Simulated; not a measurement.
This script for a rigid scan of one bond length of CH₄FISn, SMILES [CH3][SnH]([F])[I] with the program's Python interface holds a mistake.

Contents of `ch4fisn.xyz`:
```text
8

C     0.04790    1.15130    0.07030
Sn    0.07530   -0.94760    0.11380
F     1.87500   -1.52990   -0.19200
I    -1.45550   -1.94640   -1.84950
H    -1.04310    1.52380    0.20670
H     0.65220    1.62710    0.85220
H     0.37610    1.55460   -0.92810
H    -0.43580   -1.49000    1.67080
```

`scan.py`:
```python
'''Potential curve of CH4FISn along one bond.'''

import logging
import sys

import dft as az
import matplotlib.pyplot as plt
import numpy as np

logging.basicConfig(stream=sys.stdout, format='[%(levelname)s] %(message)s')
log = logging.getLogger('calc')
log.setLevel(logging.INFO)

molecule = az.Crystal.molecule_from_extxyz('ch4fisn.xyz')

symbols = [site.symbol for site in molecule.cartesian_sites]
start = np.array([site.position_ang for site in molecule.cartesian_sites])
axis = (start[5] - start[0]) / np.linalg.norm(start[5] - start[0])
moving = [5]
lengths, energies = [0.93, 1.01, 1.1, 1.21, 1.37, 1.65, 1.97, 2.41], []
for length in lengths:
    xyz = start.copy()
    xyz[moving] += (length - np.linalg.norm(start[5] - start[0])) * axis
    point = az.Crystal.molecule()
    for symbol, place in zip(symbols, xyz):
        point = point.atom(symbol, place.tolist())
    job = point
    job = job.basis(gaussian='def2-SVP')
    job = job.functional('r2scan')
    r = job.run(threads=1).report
    energies.append(r['free_energy_ev'])
    log.info(f'r = {length:6.3f} A  E = {energies[-1]:.5f} eV  <S^2> = {abs(r["mean_field"]["state"]["spin_squared"]):.3f}')

print('energy above the lowest point (eV):', [round(e - min(energies), 3) for e in energies])
plt.figure(figsize=(4.5, 3))
plt.plot(lengths, np.array(energies) - min(energies), 'o-')
plt.xlabel('bond length (A)')
plt.ylabel('E - E(min) (eV)')
plt.tight_layout()
plt.savefig('scan.png', dpi=100)
```

Running `python scan.py` prints:
```text
Traceback (most recent call last):
  File "scan.py", line 28, in <module>
    job = job.basis(gaussian='def2-SVP')
          ^^^^^^^^^
AttributeError: 'Crystal' object has no attribute 'basis'
```

What is wrong, and how is it mended?

The fault: settings are called on the crystal, without .calculation(). The correction:

```diff
--- before
+++ after
@@ -26,3 +26,3 @@
         point = point.atom(symbol, place.tolist())
-    job = point
+    job = point.calculation()
     job = job.basis(gaussian='def2-SVP')
```

The mended script runs so:

`python scan.py` gives:
```text
[INFO] r =  0.930 A  E = -17752.86451 eV  <S^2> = 0.000
[INFO] r =  1.010 A  E = -17753.39130 eV  <S^2> = 0.000
[INFO] r =  1.100 A  E = -17753.55531 eV  <S^2> = 0.000
[INFO] r =  1.210 A  E = -17753.38918 eV  <S^2> = 0.000
[INFO] r =  1.370 A  E = -17752.79319 eV  <S^2> = 0.000
[INFO] r =  1.650 A  E = -17751.47939 eV  <S^2> = 0.000
[INFO] r =  1.970 A  E = -17750.11621 eV  <S^2> = 0.000
[INFO] r =  2.410 A  E = -17748.73436 eV  <S^2> = 0.000
energy above the lowest point (eV): [0.691, 0.164, 0.0, 0.166, 0.762, 2.076, 3.439, 4.821]
```

Total energies depend on the basis set; only differences at equal settings carry meaning. The rest of the molecule is held rigid at a force-field or estimated start geometry, and the basis set is modest; single-reference methods fail as a bond breaks. def2 sets replace the cores of elements past krypton by effective core potentials. The orbitals are restricted, so S² is zero by construction. Toward dissociation an unrestricted state can lie under the restricted one, by tenths of an eV for polar bonds under a functional and by 1 to 2 eV or more for others. Run time: 46 s on 1 thread of Arm Neoverse V2, on a shared host, peak memory 0.27 GiB.
